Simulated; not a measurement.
# AlSe4: one candidate of a structure search, part 2 of 2

Where does this trial cell of AlSe4 go when cell and atoms are let free?

DFT PBE, scalar-relativistic, plane waves, PAW. The steps go on from the part before.

### 4 Relaxing again on a mesh for the new cell

Contents of input.yaml:

```yaml
crystal:
  lattice:
    - [-3.0824027806, 3.0824027806, 3.0824027806]
    - [3.0824027806, -3.0824027806, 3.0824027806]
    - [3.0824027806, 3.0824027806, -3.0824027806]
  atoms:
    - { symbol: Al, position: [0.0, 0.0, 0.0] }
    - { symbol: Se, position: [0.5, 0.5, 0.5] }
    - { symbol: Se, position: [0.5, 0.0, 0.0] }
    - { symbol: Se, position: [0.0, 0.0, 0.5] }
    - { symbol: Se, position: [0.0, 0.5, 0.0] }
basis:
  ecutwfc: 420
kpoints:
  mp_grid: { grid: [10, 10, 10] }
hamiltonian:
  xc: pbe
scf:
  occupations: { method: gaussian, width: 0.1 }
output:
  forces: true
  stress: true
  eigenvalues: true
  write_density: true
  write_potential: true
  elf: true
  volumetric_format: npy
relax:
  adjacent_minimum: "off"
  f_tol: 0.01
  max_steps: 80
  cell: { stress_tol: 0.05 }
```

Run with:

```bash
$ dft run input.yaml --threads 1 --pin off --max-ram 2048MiB --backend cpu --events-out ev --progress --plain --runs-dir out
```

The log of the run, cut to the lines that bear on the results:

```text
Warning: RAYON_NUM_THREADS=1 ignored (pool sized by the plan → 1); use --threads N
[...]
Pseudopotentials: kind: paw
Pseudopotential: Al, paw, valence charge 3, recommended cutoff 420 eV (normal), Al.paw
Pseudopotential: Se, paw, valence charge 16, recommended cutoff 420 eV (normal), Se.paw
Functional definition: PBE
[...]
Crystal: 5 atoms, lattice volume = 117.146 Å³
Basis set: ecut = 420 eV, 2315 PW (Γ), exchange–correlation on 72×72×72 points (8 copies of the dense FFT grid, shifted against one another)
Bands: 41, of which v1, the nominal top of the filled ones, is band 34 counted from 1 (33 counted from 0)
Symmetry: 48 space group operations
Space group: Im-3m (ITA 229), of the structure as read, at distance tolerance 4.9e-5 Å
k-points: 47 of 1000
[...]
SCF iter   1: F=—  HF=-22412.939336 eV  |F-HF|=—  |Δ(HF+E_count)|=         —  Δρ=1.29e-3  dr2=2.85e-3  ethr=1.77e-3  ⟨swp⟩=8.3  Hψ=7590  notcnv=0  defer=3
[...]
        0.045044       0.000000       0.000000
       -0.000000       0.045044       0.000000
       -0.000000       0.000000       0.045044
  P = ⅓ Tr σ = 0.0450 GPa (0.450 kbar)
--- Band table (eV; the first three rows and the last of 47) ---
[...]
--- Relaxed structure (2 steps of the walk, 2 accepted, 1 SCFs on fresh bases) ---
  F+E_penalty+E_count = -22412.93922647 eV   max|allowed force component| = 6.968e-30 eV/Å   (the final SCF, on the basis selected at the relaxed cell)
  cell:  # Å, volume = 116.8833 Å³
    - [-3.0800955954162936, 3.0800955954162936, 3.0800955954162936]
    - [3.0800955954162936, -3.0800955954162936, 3.0800955954162936]
    - [3.0800955954162936, 3.0800955954162936, -3.0800955954162936]
  atoms:
    - { symbol: Al, position: [-3.050852038469736e-39, 3.813565048087172e-38, 2.2881390288523032e-38] }
    - { symbol: Se, position: [0.49999999999999994, 0.49999999999999994, 0.49999999999999994] }
    - { symbol: Se, position: [0.49999999999999994, 0.0, 0.0] }
    - { symbol: Se, position: [0.0, 0.0, 0.49999999999999994] }
    - { symbol: Se, position: [0.0, 0.49999999999999994, 0.0] }
```

Run time: 40 s. Hardware: 1 thread of Arm Neoverse V1, shared host; peak memory 0.46 GiB.

Step by step:

```csv
step,E - E(step 1) (eV/cell),largest force component (eV/Å),pressure (GPa),volume (Å³)
1,0.0000,0.0000,-0.09,117.15
2,-0.0001,0.0000,0.05,116.88
3,0.0000,0.0000,0.05,116.88
```

Step 1 is the start. Step 3 repeats the geometry before it on a plane-wave basis chosen anew for that cell, so its energy need not be comparable with the rows above.

Lengths and angles in the start's conventional setting:

|  | before | after | change |
| --- | --- | --- | --- |
| a (Å) | 6.165 | 6.160 | -0.1 % |
| b (Å) | 6.165 | 6.160 | -0.1 % |
| c (Å) | 6.165 | 6.160 | -0.1 % |
| volume (Å³/atom) | 23.43 | 23.38 | -0.2 % |
| shortest distance (Å) | 2.669 | 2.667 | -0.1 % |
| space group (0.01 Å) | Im-3m | Im-3m | same |

Forces and stress were held to the start's 48 operations: a distortion of lower symmetry was not tested.

The maps below are laid out on this run's own conventional cell (a, b, c = 6.160, 6.160, 6.160 Å).

Density in a lattice plane of the grid's cell (edges 6.16 and 6.16 Å, at 0.250 of the third edge), which holds Se.

Ten even steps from '0' (0.04 e/Å³) to '9' (41.41 e/Å³):
```
000000000000000000000000
000000000000000000000000
000000000000000000000000
000002420000000002420000
000016961000000016961000
000002420000000002420000
000000000000000000000000
000000000000000000000000
000000000000000000000000
000000000000000000000000
000000000000000000000000
000000000000000000000000
000000000000000000000000
000002420000000002420000
000016961000000016961000
000002420000000002420000
000000000000000000000000
000000000000000000000000
000000000000000000000000
000000000000000000000000
```
Columns run along the first of these edges and rows up along the second, over one cell in 24 and 20 even steps from the bottom left corner. Atoms in the plane (fractional): Se at (0.25, 0.25), Se at (0.75, 0.25), Se at (0.25, 0.75), Se at (0.75, 0.75).

ELF in the same plane.

Ten even steps from ' ' (0.03) to '@' (0.79):
```
....::==++******++==::      ::==++******++==::..
..::++##%%@@@@@@@@%%++::..::++%%@@@@@@@@%%##++::
::==##@@@@@@%%@@@@@@%%==::==%%@@@@@@%%@@@@@@##==
::++%%@@%%++==++%%@@%%++::++%%@@%%++==++%%@@%%++
--++%%@@##--..--##@@%%++--++%%@@##--..--##@@%%++
::++%%@@%%++==++%%@@%%++::++%%@@%%++==++%%@@%%++
::==%%@@@@@@%%@@@@@@##==::==##@@@@@@%%@@@@@@%%==
..::++%%@@@@@@@@%%##++::..::++##%%@@@@@@@@%%++::
    ::==++******++==::......::==++******++==::  
      ..::::--::::::..........::::::--::::..    
    ::==++******++==::......::==++******++==::  
..::++%%@@@@@@@@%%##++::..::++##%%@@@@@@@@%%++::
::==%%@@@@@@%%@@@@@@##==::==##@@@@@@%%@@@@@@%%==
::++%%@@%%++==++%%@@%%++::++%%@@%%++==++%%@@%%++
--++%%@@##--..--##@@%%++--++%%@@##--..--##@@%%++
::++%%@@%%++==++%%@@%%++::++%%@@%%++==++%%@@%%++
::==##@@@@@@%%@@@@@@%%==::==%%@@@@@@%%@@@@@@##==
..::++##%%@@@@@@@@%%++::..::++%%@@@@@@@@%%##++::
....::==++******++==::      ::==++******++==::..
......::::::--::::..          ..::::--::::::....
```
Columns run along the first of these edges and rows up along the second, over one cell in 24 and 20 even steps from the bottom left corner. Atoms in the plane (fractional): Se at (0.25, 0.25), Se at (0.75, 0.25), Se at (0.25, 0.75), Se at (0.75, 0.75).

Both are smooth fields of the valence electrons: close to the nuclei they are not physical.

The highest ELF values outside the cores: 0.80 in the shell around Se, 0.8 Å from Se.

### 5 Summary of results

The summary covers parts 1 to 2. Changes of volume or cell count from the first structure of part 1.

```
                              quantity                                                                      value
symmetry at the end (tolerance 0.05 Å)                                                space group Im-3m (No. 229)
                     conventional cell  a = 6.160 Å, b = 6.160 Å, c = 6.160 Å, α = 90.00°, β = 90.00°, γ = 90.00°
                                volume                                                              23.38 Å³/atom
              energy over the elements                                                              +0.18 eV/atom
                       gap on the mesh                                                               none (metal)
```

What this shows: The space group Im-3m (No. 229) is kept, and the volume per atom shrinks by 5.3 % from the first guess. With a positive formation energy it can't be a ground state. No finished test with a distortion of lower symmetry is shown, so the end may be a saddle point. Spin polarisation is off in the runs that give these values; a magnetic solution could lie lower.
